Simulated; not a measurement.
# B2H4Si: interaction energy of a dimer with the counterpoise correction

Aim: the interaction energy of a dimer with the counterpoise correction, for B2H4Si, run from a script. SMILES: B1B[SiH2]1.

All numbers are computed with an electronic-structure code, driven from Python. Level of theory: MP2/def2-SVPD.

## 1. Starting point

Bond lengths: B1–B2 1.740 Å, B1–Si3 1.812 Å, B2–Si3 1.860 Å, B1–H4 1.146 Å, B2–H5 1.198 Å, Si3–H6 1.486 Å, Si3–H7 1.504 Å. Angles: B1–B2–Si3 60.3°, B1–B2–H5 149.3°, Si3–B2–H5 150.4°, B2–B1–Si3 63.1°, B2–B1–H4 149.0°, Si3–B1–H4 147.3°, B1–Si3–B2 56.6°, B1–Si3–H6 118.1°, B1–Si3–H7 114.4°, B2–Si3–H6 114.9°, B2–Si3–H7 113.6°, H6–Si3–H7 121.9°.

No structure file is read: the coordinates are typed or built in the script.

## 2. The script

run_dimer.py

```python
"""Binding of a B2H4Si dimer at a trial geometry."""

import dft as az

params = {
    "basis_set": "def2-SVPD",
    "method": "mp2",
}

FIRST = [
    ("B", (-1.0511, -0.3599, -0.2087)),
    ("B", (0.5269, -0.3662, -0.9417)),
    ("Si", (0.2866, 0.434, 0.72)),
    ("H", (-2.1759, -0.5607, -0.2976)),
    ("H", (1.2388, -0.6819, -1.8525)),
    ("H", (0.3555, 1.9182, 0.7163)),
    ("H", (0.8195, -0.3837, 1.864)),
]
SECOND = [
    ("B", (3.1037, 3.8295, 1.6423)),
    ("B", (1.7164, 4.6029, 0.9318)),
    ("Si", (1.9519, 4.648, 2.7762)),
    ("H", (4.0169, 3.1478, 1.5217)),
    ("H", (1.0897, 4.8992, -0.0457)),
    ("H", (1.0091, 3.7987, 3.549)),
    ("H", (2.4259, 5.9796, 3.2896)),
]

def energy(atoms, ghosts=()):
    molecule = az.Crystal.molecule()
    for symbol, xyz in atoms:
        molecule = molecule.atom(symbol, xyz)
    calc = (
        molecule.calculation()
        .basis(gaussian=params["basis_set"])
        .correlation(params["method"])
    )
    deck = calc.input()
    if ghosts:
        deck = deck.set(az.key.basis.gaussian.ghost_atoms, [{"symbol": s, "position_ang": list(xyz)} for s, xyz in ghosts])
    return az.Session.from_dict(deck).plan().execute().report["free_energy_ev"]


def main() -> None:
    # ghost atoms carry the functions of the partner
    both = energy(FIRST + SECOND)
    alone = energy(FIRST) + energy(SECOND)
    ghosted = energy(FIRST, SECOND) + energy(SECOND, FIRST)
    print(f"dimer {both:.6f} eV")
    print(f"interaction, uncorrected   {23.060548 * (both - alone):8.3f} kcal/mol")
    print(f"interaction, counterpoise  {23.060548 * (both - ghosted):8.3f} kcal/mol")
    print(f"basis-set superposition    {23.060548 * (alone - ghosted):8.3f} kcal/mol")


if __name__ == "__main__":
    main()
```

## 3. Launch

The run is started by

```console
$ python run_dimer.py
```

What it wrote:

```text
dimer -18535.290054 eV
interaction, uncorrected     -2.503 kcal/mol
interaction, counterpoise    -1.314 kcal/mol
basis-set superposition       1.189 kcal/mol
```

It took 36 s on 1 thread of Arm Neoverse V2, shared host; peak memory 0.59 GiB.

## 4. Run by run

The 5 runs, in the order started:

| run | system | ghost atoms | energy (eV) | iterations in all | CPU time (s) |
| --- | --- | --- | --- | --- | --- |
| 1 | B4H8Si2 | not set | -18535.2901 | 65 | 21 |
| 2 | B2H4Si | not set | -9267.5908 | 16 | 1.1 |
| 3 | B2H4Si | not set | -9267.5907 | 16 | 1.1 |
| 4 | B2H4Si | a list of 7 | -9267.6193 | 16 | 6.2 |
| 5 | B2H4Si | a list of 7 | -9267.6138 | 16 | 6 |

Totals carry meaning only in balanced differences at one level of theory.

## 5. Summary of results

| quantity | value |
| --- | --- |
| interaction energy, uncorrected | -2.503 kcal/mol |
| interaction energy, counterpoise | -1.314 kcal/mol |
| runs compared | 5 |

**Reading.** The counterpoise correction takes away 48 % of the apparent binding. Uncorrected it is -2.503 kcal/mol, with the counterpoise correction -1.314 kcal/mol; the difference, 1.19 kcal/mol, is the superposition error. The dimer is a generated trial pose of unrelaxed monomers, not a minimum, so the figure is no binding energy, and the basis set is small.
